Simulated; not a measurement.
# Niobium, hcp under PBE: from relaxation to bulk modulus

The plan for niobium in the hcp structure: relax it, solve it on a dense k-mesh, then scale the cell to 7 volumes from 88 to 112 % of the relaxed one and try a fit of the equation of state. The start is ferromagnetic. The k-meshes are 12×12×7 for the relaxation; 21×21×10 for the dense run; 21×21×10 for the volumes.

This is Nb in the hcp structure; at room conditions it is bcc.

Program: an electronic-structure code. Level of theory: DFT PBE, plane waves (420 eV) with PAW, scalar-relativistic. These are calculated values, not measurements.

### Step 1. Starting point

Symmetry: P6_3/mmc, No. 194, hexagonal system. The conventional cell has a = 2.940 Å, b = 2.940 Å, c = 4.802 Å, α = 90.00°, β = 90.00°, γ = 120.00°. Nb (site symmetry -6m2) has 12 Nb at 2.94 Å as nearest neighbours.

As a file:

```xyz
2
Lattice="2.9403 0.0000 0.0000 -1.4702 2.5464 0.0000 0.0000 0.0000 4.8015" Properties=species:S:1:pos:R:3 pbc="T T T"
Nb    0.0000    1.6976    1.2004
Nb    1.4702    0.8488    3.6012
```

The atoms start with moments of +1 ×2 μB.

### Step 2. Relaxation of the cell

input.yaml

```yaml
crystal:
  lattice:
    - [2.9403180252, 0.0, 0.0]
    - [-1.4701590126, 2.546390105, 0.0]
    - [0.0, 0.0, 4.8015393351]
  atoms:
    - { symbol: Nb, position: [0.3333333333, 0.6666666667, 0.25], spin: 1.0 }
    - { symbol: Nb, position: [0.6666666667, 0.3333333333, 0.75], spin: 1.0 }
hamiltonian:
  xc: pbe
  pseudopotentials:
    kind: paw
    paw:
      Nb: "pseudopotentials/Nb.paw"
basis:
  ecutwfc: 420
  fft_grid_basis: typed
kpoints:
  mp_grid: { grid: [12, 12, 7], shift: [0, 0, 0] }
magnetization:
  spin_polarized: true
scf:
  occupations: { method: fermi_dirac, width: 0.05 }
relax:
  max_steps: 60
  f_tol: 0.01
  cell: {}
```

Output:

```text
Warning: RAYON_NUM_THREADS=2 ignored (pool sized by the plan → 2); use --threads N
Engine: dft, x86_64-unknown-linux-gnu
Pseudopotentials: kind: paw
Pseudopotential: Nb, paw, valence charge 13, recommended cutoff 420 eV (normal), <dir>
Functional definition: PBE
  parameter kappa = 0.804
  parameter beta = 0.06672455060314922
  exchange = pbe_x(kappa = kappa, mu = beta*pi^2/3)
  correlation = pbe_c(beta = beta)
Crystal: 2 atoms, lattice volume = 35.950 Å³
Basis set: ecut = 420 eV, 701 PW (Γ), exchange–correlation on 40×40×72 points (8 copies of the dense FFT grid, shifted against one another)
Bands: 18, of which v1, the nominal top of the filled ones, is band 13 counted from 1 (12 counted from 0)
Symmetry: 24 space group operations
Space group: P63/mmc (ITA 194), of the structure as read, at distance tolerance 3.3e-5 Å
Magnetic group: BNS 194.263 (UNI 1493), of the structure as read, at distance tolerance 3.3e-5 Å
k-points: 76 of 1008
Non-local potential: Nb, projectors of the file, l = 0: 3, l = 1: 2, l = 2: 2, l = 3: 1
PAW form: soft (Blöchl's): semilocal exchange-correlation on the pseudo side does not see the compensation charge
PAW one-centre angular grid: Nb, 590 points (default); XC on 64 Gauss nodes
Initial density: superposition of atomic densities (chi_scale 0.1, normalization cell)
Starting moments: Σ|m| = 2 μB on 2 of 2 sites
Initial wavefunctions: pseudopotential atomic-orbital guess
Functional: x = pbe(κ = 0.804, μ = 0.2195149727645171), c = pbe(β = 0.06672455060314922)
SCF iter   1: F=—  HF=-9104.429735 eV  |F-HF|=—  |Δ(HF+E_count)|=         —  Δρ=4.83e-2 (↑4.83e-2 ↓2.98e-2)  dr2=2.23e0  dr2_m=7.33e-2  M=1.227 μB ∫|m|=1.227 μB  β_m=0.30  ethr=3.10e-3  ⟨swp⟩=5.2  Hψ=11459  notcnv=0
Mixer restart at iter 1: flushing history
preconditioner: auto → none  [metal: Δε(μ)=0.005 eV  Ē_g=4.729 eV  σ=0.050 eV  W_gap=0.02  n_scr=8 (ndim 8)  ℏωp=19.6 eV  f_vac=0.000  D(μ)=3.35/eV (n_scr^D=36)  sad-step TF]
SCF iter   2: F=—  HF=-9104.069756 eV  |F-HF|=—  |Δ(HF+E_count)|=   3.60e-1  Δρ=3.71e-2 (↑3.71e-2 ↓2.32e-2)  dr2=1.24e0  dr2_m=5.25e-2  M=1.072 μB ∫|m|=1.072 μB  β_m=0.65  ethr=3.10e-3  ⟨swp⟩=2.0  Hψ=4594  notcnv=0  defer=8
SCF iter   3: F=—  HF=-9103.801633 eV  |F-HF|=—  |Δ(HF+E_count)|=   2.68e-1  Δρ=5.16e-3 (↑5.16e-3 ↓4.97e-3)  dr2=2.72e-3  dr2_m=7.02e-3  M=0.513 μB ∫|m|=0.513 μB  β_m=0.79  ethr=3.10e-3  ⟨swp⟩=2.0  Hψ=5191  notcnv=0  defer=8
SCF iter   4: F=—  HF=-9103.850851 eV  |F-HF|=—  |Δ(HF+E_count)|=         —  Δρ=5.52e-3 (↑5.52e-3 ↓5.48e-3)  dr2=1.16e-4  dr2_m=9.94e-3  M=0.171 μB ∫|m|=0.172 μB  β_m=0.79  ethr=1.05e-5  ⟨swp⟩=2.3  Hψ=5215  notcnv=0  defer=7
Mixer restart at iter 4: flushing history
SCF iter   5: F=—  HF=-9103.852389 eV  |F-HF|=—  |Δ(HF+E_count)|=   1.54e-3  Δρ=2.55e-3 (↑2.49e-3 ↓2.55e-3)  dr2=7.33e-6  dr2_m=2.09e-3  M=0.088 μB ∫|m|=0.088 μB  β_m=0.89  ethr=4.46e-7  ⟨swp⟩=2.0  Hψ=4823  notcnv=0  defer=7
SCF iter   6: F=—  HF=-9103.853196 eV  |F-HF|=—  |Δ(HF+E_count)|=   8.07e-4  Δρ=2.97e-4 (↑2.97e-4 ↓2.13e-4)  dr2=2.76e-5  dr2_m=1.57e-5  M=0.010 μB ∫|m|=0.010 μB  β_m=0.80  ethr=2.82e-8  ⟨swp⟩=3.0  Hψ=5553  notcnv=0  defer=7
SCF iter   7: F=—  HF=-9103.853204 eV  |F-HF|=—  |Δ(HF+E_count)|=   8.34e-6  Δρ=1.04e-4 (↑9.14e-5 ↓1.04e-4)  dr2=6.16e-7  dr2_m=3.00e-6  M=0.005 μB ∫|m|=0.005 μB  β_m=0.90  ethr=2.82e-8  ⟨swp⟩=2.0  Hψ=4825  notcnv=0  defer=7
SCF iter   8: F=—  HF=-9103.853213 eV  |F-HF|=—  |Δ(HF+E_count)|=   8.76e-6  Δρ=2.75e-5 (↑2.26e-5 ↓2.75e-5)  dr2=1.92e-7  dr2_m=1.68e-7  M=0.000 μB ∫|m|=0.001 μB  β_m=0.91  ethr=2.37e-9  ⟨swp⟩=2.5  Hψ=4908  notcnv=0  defer=7
SCF iter   9: F=—  HF=-9103.853213 eV  |F-HF|=—  |Δ(HF+E_count)|=   5.16e-7  Δρ=1.13e-5 (↑1.13e-5 ↓7.37e-6)  dr2=2.27e-8  dr2_m=2.44e-8  M=-0.000 μB ∫|m|=0.000 μB  β_m=0.92  ethr=7.38e-10  ⟨swp⟩=2.0  Hψ=4804  notcnv=0  defer=7
SCF iter  10: F=—  HF=-9103.853213 eV  |F-HF|=—  |Δ(HF+E_count)|=   3.49e-8  Δρ=2.03e-6 (↑1.89e-6 ↓2.03e-6)  dr2=4.19e-10  dr2_m=1.17e-9  M=-0.000 μB ∫|m|=0.000 μB  β_m=0.93  ethr=8.72e-11  ⟨swp⟩=2.0  Hψ=4556  notcnv=0  defer=7
SCF iter  11: F=—  HF=-9103.853213 eV  |F-HF|=—  |Δ(HF+E_count)|=   2.42e-9  Δρ=3.37e-7 (↑3.37e-7 ↓2.60e-7)  dr2=1.44e-11  dr2_m=2.54e-11  M=-0.000 μB ∫|m|=0.000 μB  β_m=0.95  ethr=1.61e-12  ⟨swp⟩=2.0  Hψ=4826  notcnv=0  defer=7
SCF iter  12: F=-9103.853213 eV  HF=-9103.853213 eV  |F-HF|=1.82e-12  |Δ(HF+E_count)|=  8.19e-11  Δρ=7.71e-8 (↑4.83e-8 ↓7.71e-8)  dr2=8.08e-13  dr2_m=1.11e-12  M=0.000 μB ∫|m|=0.000 μB  ethr=1.00e-12  ⟨swp⟩=1.0  Hψ=6734  notcnv=0
WARN: the starting moments were not kept: the SCF closed with an absolute magnetisation of 1.3e-6 μB, where they sum to 2 μB in size (2 sites). That is at most 0.1 of that sum. Measured as dr2_m measures the in/out step, that magnetisation stands 1.9e-13 eV from none, at or under the dr2_threshold of 1.0e-7 eV: it is no larger than a step whose dr2_m would equal this threshold. The system may hold no moment; this SCF shows only that its start led to no more than that. To try another start: raise the starting moments (crystal.atoms[].spin, magnetization.per_species, magnetization.initial_magnetization, or on a non-collinear deck that types none of these the spinor_matrix: blocks that start its atoms; where the total moment is fixed, keep their sum and leave initial_magnetization as it is; typed ones take the place of any that the run laid by itself, positive ones on a crystal's lanthanoids without a Hubbard term where scf.initial_density.shell_occupations: [] is typed) or, if the notice of its spin-set hold's release reads "site moments contracting" or "site moments show no strong build", lengthen the hold (scf.mixing.spin_hold: { on: { confirm: 4 } }). Each may lead to a state that holds a moment. A second SCF, from the converged charge density, with the starting moments and any scf.initial_density.shell_occupations laid on it anew, would have followed, and was not run: the deck does not ask for one (magnetization.retry_lost_moments is false, the default). To let it run, set magnetization.retry_lost_moments: true and run the deck again, where that key's refused combinations let it; where memory then withholds it, that run's warning says so.
SCF 1 converged in 12 iterations: F = -9103.853213 eV  dr2 = 8.08e-13
relax step   1: F+E_penalty+E_count = -9103.85321341 eV  Δ(F+E_penalty+E_count) = +0.000e0 eV  max|allowed force component| = 9.714e-17 eV/Å  Δτ_max = 0.0000 Å  P = +6.555 GPa  Ω = 35.950 Å³  (12 SCF iters, dr2 threshold 1.00e-7 eV, accepted)
[... from here on, the SCF cycles and remarks between the steps are left out ...]
relax step   2: F+E_penalty+E_count = -9103.90641511 eV  Δ(F+E_penalty+E_count) = -5.320e-2 eV  max|allowed force component| = 4.163e-17 eV/Å  Δτ_max = 0.0000 Å  P = -5.318 GPa  Ω = 38.631 Å³  energy of the carried Pulay correction = -5.155e-4 eV  (8 SCF iters, dr2 threshold 2.00e-7 eV, accepted)
relax step   3: F+E_penalty+E_count = -9103.95931789 eV  Δ(F+E_penalty+E_count) = -5.290e-2 eV  max|allowed force component| = 4.857e-17 eV/Å  Δτ_max = 0.0000 Å  P = -3.326 GPa  Ω = 38.104 Å³  energy of the carried Pulay correction = -4.063e-4 eV  (8 SCF iters, dr2 threshold 2.00e-7 eV, accepted)
relax step   4: F+E_penalty+E_count = -9103.97516574 eV  Δ(F+E_penalty+E_count) = -1.585e-2 eV  max|allowed force component| = 2.891e-18 eV/Å  Δτ_max = 0.0000 Å  P = +1.610 GPa  Ω = 37.139 Å³  energy of the carried Pulay correction = -1.940e-4 eV  (7 SCF iters, dr2 threshold 2.00e-7 eV, accepted)
relax step   5: F+E_penalty+E_count = -9103.99461011 eV  Δ(F+E_penalty+E_count) = -1.944e-2 eV  max|allowed force component| = 4.626e-17 eV/Å  Δτ_max = 0.0000 Å  P = +0.200 GPa  Ω = 37.309 Å³  energy of the carried Pulay correction = -2.394e-4 eV  (8 SCF iters, dr2 threshold 2.00e-7 eV, accepted)
relax step   6: F+E_penalty+E_count = -9103.99475345 eV  Δ(F+E_penalty+E_count) = -1.433e-4 eV  max|allowed force component| = 5.667e-17 eV/Å  Δτ_max = 0.0000 Å  P = -0.072 GPa  Ω = 37.381 Å³  energy of the carried Pulay correction = -2.524e-4 eV  (6 SCF iters, dr2 threshold 2.00e-7 eV, accepted)
relax step   7: F+E_penalty+E_count = -9103.99476392 eV  Δ(F+E_penalty+E_count) = -1.047e-5 eV  max|allowed force component| = 5.320e-17 eV/Å  Δτ_max = 0.0000 Å  P = -0.002 GPa  Ω = 37.363 Å³  energy of the carried Pulay correction = -2.491e-4 eV  (5 SCF iters, dr2 threshold 3.89e-8 eV, accepted)
relax step   8: F+E_penalty+E_count = -9103.99516762 eV  Δ(F+E_penalty+E_count) = -4.037e-4 eV  max|allowed force component| = 4.973e-17 eV/Å  Δτ_max = 0.0000 Å  P = +0.003 GPa  Ω = 37.363 Å³  stress off target by 2.41e-2 GPa  SCF on the basis re-selected at this cell (its energy is not comparable with the rows above)  (6 SCF iters)
basis re-selected at this cell: Δ(F+E_penalty+E_count) = -4.037e-4 eV, ΔP = +0.005 GPa vs the last step (what re-selecting the basis moved, of the pressure what is left beyond the Pulay correction that the steps carried, after the strain that the cell walked since its last selection, with what the two solves' SCF thresholds leave and, on support functions, any second-order correction that the steps lacked; it is no measure of the basis error at this ecutwfc). This SCF's stress stands 2.41e-2 GPa from its target on what of the cell is left free (relax.cell.stress_tol is 5.00e-2 GPa) and its largest allowed force component is 4.97e-17 eV/Å (relax.f_tol is 1.00e-2 eV/Å): within both
SCF converged after 6 iterations
Magnetization: 0.0000 μB (13.0000 up, 13.0000 down)
Absolute magnetization: 0.0000 μB (∫|ρ↑−ρ↓|, with the PAW one-centre terms)
Spin contamination: 0.0000 ħ² per cell (⟨S²⟩ above its minimum at these occupations)
Per-site moments (μB) at R_I (Å): [(4.992010419273011e-8, 1.1841759743469202), (4.9920104128168625e-8, 1.1841759743469202)]
Free energy (F): -9103.995168 eV
Harris-Foulkes:  -9103.995168 eV  (|F-HF|=0.00e0)
Internal energy: -9103.974248 eV  (E = F + TS)
E sigma→0 (E₀):  -9103.984708 eV
Entropy (-TS):   -0.020920 eV (-10.460 meV/atom)
Fermi energy:    17.389154 eV
--- Per-component energies (eV) ---
  E_band       = -153.631383
  E_kinetic    = 788.969579
  E_local      = -1441.148623  (includes V_loc(G=0)·N_el)
  E_nonlocal   = 239.879213
  E_hartree    = 449.734173
  E_xc         = -350.778442
  E_vxc        = -425.480729  (∫ρ·V_xc dr)
  E_paw        = -6146.799846  (= ΣΔE_a)
  E_vpaw       = -215.319200  (= ΣTr[D̂ρ^β])
  E_aug_tail   = 0.000014  (compensation charges beyond the density's cutoff)
  E_ewald      = -2643.830316
  E_smearing   = -0.020920  (= −TS)
  E_closure    = 0.000000  (closes the sum)
  Σ components = -9103.995168   (vs F -9103.995168, Δ=0.00e0)
--- Forces (eV/Å), atoms counted from 1 ---
  atom   1  Nb    -0.00000000    -0.00000000     0.00000000
  atom   2  Nb     0.00000000     0.00000000     0.00000000
  max |Σ_I F_I| component: 2.31e-18 eV/Å
--- Stress (GPa, compression-positive) ---
       -0.007642      -0.000000       0.000000
        0.000000      -0.007642       0.000000
        0.000000       0.000000       0.024079
  P = ⅓ Tr σ = 0.0029 GPa (0.029 kbar)
--- Relaxed structure (7 steps of the walk, 7 accepted, 1 SCFs on fresh bases) ---
  F+E_penalty+E_count = -9103.99516762 eV   max|allowed force component| = 4.973e-17 eV/Å   (the final SCF, on the basis selected at the relaxed cell)
  cell:  # Å, volume = 37.3634 Å³
    - [2.870729634780413, 1.887386736086067e-33, 0.0]
    - [-1.4353648173902065, 2.486124791116661, 0.0]
    - [0.0, 0.0, 5.235174735525763]
  atoms:
    - { symbol: Nb, position: [0.3333333333333333, 0.6666666666666666, 0.25] }
    - { symbol: Nb, position: [0.6666666666666666, 0.3333333333333333, 0.75] }
```

Wall time 24 s (2 threads of an x86-64 CPU, shared host); peak memory 0.4 GiB.

The walk, from the log:

```
step  energy change (meV/atom)  largest force (eV/Å)  pressure (GPa)  volume (Å³/atom)
   1                      0.00                0.0000            6.56            17.975
   2                    -26.60                0.0000           -5.32            19.316
   3                    -53.05                0.0000           -3.33            19.052
   4                    -60.98                0.0000            1.61            18.570
   5                    -70.70                0.0000            0.20            18.654
   6                    -70.77                0.0000           -0.07            18.690
   7                    -70.78                0.0000            0.00            18.682
   8                    -70.98                0.0000            0.00            18.682
```

Steps that repeat a cell are solved on a basis chosen anew, so their changes of energy are no gain of the relaxation.

Changes in the cell that was computed:

|  | before | after | change |
| --- | --- | --- | --- |
| a (Å) | 2.940 | 2.871 | -2.4 % |
| b (Å) | 2.940 | 2.871 | -2.4 % |
| c (Å) | 4.802 | 5.235 | +9.0 % |
| volume (Å³/atom) | 17.975 | 18.682 | +3.9 % |
| shortest distance (Å) | 2.940 | 2.871 | -2.4 % |
| space group (spins left aside) | P6_3/mmc | P6_3/mmc | same |

### Step 3. Single point on a dense mesh

input.yaml

```yaml
crystal:
  lattice:
    - [2.8707296348, 0.0, 0.0]
    - [-1.4353648174, 2.4861247911, 0.0]
    - [0.0, 0.0, 5.2351747355]
  atoms:
    - { symbol: Nb, position: [0.3333333333, 0.6666666667, 0.25], spin: 1.0 }
    - { symbol: Nb, position: [0.6666666667, 0.3333333333, 0.75], spin: 1.0 }
hamiltonian:
  xc: pbe
  pseudopotentials:
    kind: paw
    paw:
      Nb: "pseudopotentials/Nb.paw"
basis:
  ecutwfc: 420
  fft_grid_basis: typed
kpoints:
  mp_grid: { grid: [21, 21, 10], shift: [0, 0, 0] }
magnetization:
  spin_polarized: true
scf:
  occupations: { method: fermi_dirac, width: 0.05 }
```

Output, shortened:

```text
Warning: RAYON_NUM_THREADS=2 ignored (pool sized by the plan → 2); use --threads N
[...]
[... 3 set-up lines as earlier in the session ...]
[...]
Crystal: 2 atoms, lattice volume = 37.363 Å³
Basis set: ecut = 420 eV, 725 PW (Γ)
Bands: 18, of which v1, the nominal top of the filled ones, is band 13 counted from 1 (12 counted from 0)
[... 2 set-up lines as earlier in the session ...]
Magnetic group: BNS 194.263 (UNI 1493), of the structure as read, at distance tolerance 3.3e-5 Å
k-points: 288 of 4410
[...]
Starting moments: Σ|m| = 2 μB on 2 of 2 sites
[...]
SCF iter   1: F=—  HF=-9104.835351 eV  |F-HF|=—  |Δ(HF+E_count)|=         —  Δρ=5.66e-2 (↑5.66e-2 ↓2.96e-2)  dr2=2.33e0  dr2_m=2.21e-1  M=0.550 μB ∫|m|=0.550 μB  β_m=0.30  ethr=3.10e-3  ⟨swp⟩=5.3  Hψ=43480  notcnv=0
[...]
spin=Collinear: Kerker preconditioning applied to the charge; magnetization (m = ρ↑ − ρ↓) channel mixes plain (no charge-response kernel on spin).
[...]
SCF iter   9: F=-9103.989177 eV  HF=-9103.989177 eV  |F-HF|=1.27e-11  |Δ(HF+E_count)|=  3.84e-10  Δρ=1.57e-7 (↑1.23e-7 ↓1.57e-7)  dr2=6.39e-12  dr2_m=3.73e-12  M=0.000 μB ∫|m|=0.000 μB  ethr=1.00e-12  ⟨swp⟩=1.0  Hψ=29704  notcnv=0
[...]
WARN: the starting moments were not kept: the SCF closed with an absolute magnetisation of 3.9e-6 μB, where they sum to 2 μB in size (2 sites). That is at most 0.1 of that sum. Measured as dr2_m measures the in/out step, that magnetisation stands 2.0e-12 eV from none, at or under the [...]
SCF converged after 9 iterations
Magnetization: 0.0000 μB (13.0000 up, 13.0000 down)
Absolute magnetization: 0.0000 μB (∫|ρ↑−ρ↓|, with the PAW one-centre terms)
Spin contamination: 0.0000 ħ² per cell (⟨S²⟩ above its minimum at these occupations)
Per-site moments (μB) at R_I (Å): [(1.058050701657787e-6, 1.1841759743469922), (1.0580507017198839e-6, 1.1841759743469922)]
Free energy (F): -9103.989177 eV
[...]
E sigma→0 (E₀):  -9103.977209 eV
Entropy (-TS):   -0.023936 eV (-11.968 meV/atom)
Fermi energy:    17.398427 eV
[...]
```

Wall time 9.6 s (2 threads of an x86-64 CPU, shared host); peak memory 0.57 GiB.

### Step 4. The cell scaled to 88 % of its volume

input.yaml, as its differences from that of step 3:

```diff
@@ -2,5 +2,5 @@
   lattice:
-    - [2.8707296348, 0.0, 0.0]
-    - [-1.4353648174, 2.4861247911, 0.0]
-    - [0.0, 0.0, 5.2351747355]
+    - [2.7509741953, 0.0, 0.0]
+    - [-1.3754870976, 2.3824135383, 0.0]
+    - [0.0, 0.0, 5.0167840366]
   atoms:
@@ -23 +23,3 @@
   occupations: { method: fermi_dirac, width: 0.05 }
+output:
+  stress: true
```

Output, shortened:

```text
Warning: RAYON_NUM_THREADS=2 ignored (pool sized by the plan → 2); use --threads N
[...]
[... 3 set-up lines as earlier in the session ...]
[...]
Crystal: 2 atoms, lattice volume = 32.880 Å³
Basis set: ecut = 420 eV, 659 PW (Γ)
Bands: 18, of which v1, the nominal top of the filled ones, is band 13 counted from 1 (12 counted from 0)
[... 1 set-up line as earlier in the session ...]
Space group: P63/mmc (ITA 194), of the structure as read, at distance tolerance 3.2e-5 Å
Magnetic group: BNS 194.263 (UNI 1493), of the structure as read, at distance tolerance 3.2e-5 Å
k-points: 288 of 4410
[...]
Starting moments: Σ|m| = 2 μB on 2 of 2 sites
[...]
SCF iter   1: F=—  HF=-9104.698654 eV  |F-HF|=—  |Δ(HF+E_count)|=         —  Δρ=5.82e-2 (↑5.82e-2 ↓3.19e-2)  dr2=1.83e0  dr2_m=2.43e-1  M=0.496 μB ∫|m|=0.496 μB  β_m=0.30  ethr=3.10e-3  ⟨swp⟩=5.1  Hψ=43669  notcnv=0
[...]
SCF iter  10: F=-9103.660811 eV  HF=-9103.660811 eV  |F-HF|=1.82e-12  |Δ(HF+E_count)|=  2.71e-10  Δρ=9.97e-8 (↑7.36e-8 ↓9.97e-8)  dr2=3.60e-12  dr2_m=1.59e-12  M=0.000 μB ∫|m|=0.000 μB  ethr=1.00e-12  ⟨swp⟩=1.0  Hψ=30499  notcnv=0
[...]
WARN: the starting moments were not kept: the SCF closed with an absolute magnetisation of 2.0e-6 μB, where they sum to 2 μB in size (2 sites). That is at most 0.1 of that sum. Measured as dr2_m measures the in/out step, that magnetisation stands 5.5e-13 eV from none, at or under the [...]
SCF converged after 10 iterations
Magnetization: 0.0000 μB (13.0000 up, 13.0000 down)
Absolute magnetization: 0.0000 μB (∫|ρ↑−ρ↓|, with the PAW one-centre terms)
Spin contamination: 0.0000 ħ² per cell (⟨S²⟩ above its minimum at these occupations)
Per-site moments (μB) at R_I (Å): [(2.9949780248556674e-7, 1.134776855564762), (2.994978024681361e-7, 1.134776855564762)]
Free energy (F): -9103.660811 eV
[...]
E sigma→0 (E₀):  -9103.650066 eV
Entropy (-TS):   -0.021491 eV (-10.745 meV/atom)
Fermi energy:    20.151402 eV
[...]
--- Stress (GPa, compression-positive) ---
       26.629822       0.000000       0.000000
       -0.000000      26.629822       0.000000
        0.000000       0.000000      24.794021
  P = ⅓ Tr σ = 26.0179 GPa (260.179 kbar)
```

Wall time 9.2 s (2 threads of an x86-64 CPU, shared host); peak memory 0.54 GiB.

### Step 5. The cell scaled to 92 % of its volume

input.yaml, as its differences from that of step 4:

```diff
@@ -2,5 +2,5 @@
   lattice:
-    - [2.7509741953, 0.0, 0.0]
-    - [-1.3754870976, 2.3824135383, 0.0]
-    - [0.0, 0.0, 5.0167840366]
+    - [2.7920395659, 0.0, 0.0]
+    - [-1.3960197829, 2.4179771924, 0.0]
+    - [0.0, 0.0, 5.0916724511]
   atoms:
```

Output, shortened:

```text
Warning: RAYON_NUM_THREADS=2 ignored (pool sized by the plan → 2); use --threads N
[...]
[... 3 set-up lines as earlier in the session ...]
[...]
Crystal: 2 atoms, lattice volume = 34.374 Å³
Basis set: ecut = 420 eV, 677 PW (Γ)
Bands: 18, of which v1, the nominal top of the filled ones, is band 13 counted from 1 (12 counted from 0)
[... 2 set-up lines as earlier in the session ...]
Magnetic group: BNS 194.263 (UNI 1493), of the structure as read, at distance tolerance 3.3e-5 Å
k-points: 288 of 4410
[...]
Starting moments: Σ|m| = 2 μB on 2 of 2 sites
[...]
SCF iter   1: F=—  HF=-9104.852071 eV  |F-HF|=—  |Δ(HF+E_count)|=         —  Δρ=5.77e-2 (↑5.77e-2 ↓3.11e-2)  dr2=2.00e0  dr2_m=2.35e-1  M=0.513 μB ∫|m|=0.513 μB  β_m=0.30  ethr=3.10e-3  ⟨swp⟩=5.2  Hψ=43662  notcnv=0
[...]
SCF iter   9: F=-9103.853455 eV  HF=-9103.853455 eV  |F-HF|=1.82e-12  |Δ(HF+E_count)|=  2.82e-10  Δρ=1.15e-7 (↑8.68e-8 ↓1.15e-7)  dr2=3.16e-12  dr2_m=1.53e-12  M=0.000 μB ∫|m|=0.000 μB  ethr=1.00e-12  ⟨swp⟩=1.0  Hψ=28463  notcnv=0
[...]
WARN: the starting moments were not kept: the SCF closed with an absolute magnetisation of 2.1e-6 μB, where they sum to 2 μB in size (2 sites). That is at most 0.1 of that sum. Measured as dr2_m measures the in/out step, that magnetisation stands 5.8e-13 eV from none, at or under the [...]
SCF converged after 9 iterations
Magnetization: 0.0000 μB (13.0000 up, 13.0000 down)
Absolute magnetization: 0.0000 μB (∫|ρ↑−ρ↓|, with the PAW one-centre terms)
Spin contamination: 0.0000 ħ² per cell (⟨S²⟩ above its minimum at these occupations)
Per-site moments (μB) at R_I (Å): [(3.521079878084394e-7, 1.1517163209240626), (3.5210798775312076e-7, 1.1517163209240626)]
Free energy (F): -9103.853455 eV
[...]
E sigma→0 (E₀):  -9103.842229 eV
Entropy (-TS):   -0.022451 eV (-11.225 meV/atom)
Fermi energy:    19.157330 eV
[...]
--- Stress (GPa, compression-positive) ---
       15.960554       0.000000       0.000000
        0.000000      15.960554       0.000000
        0.000000       0.000000      14.940229
  P = ⅓ Tr σ = 15.6204 GPa (156.204 kbar)
```

It took 11 s on 2 threads of an x86-64 CPU, shared host; peak memory 0.55 GiB.

(Part 1 of 2 ends here.)

Hardware used for the timed run behind this: 2 threads of Intel Xeon 6975P-C (Granite Rapids). The machine was shared, and the program was a development build.
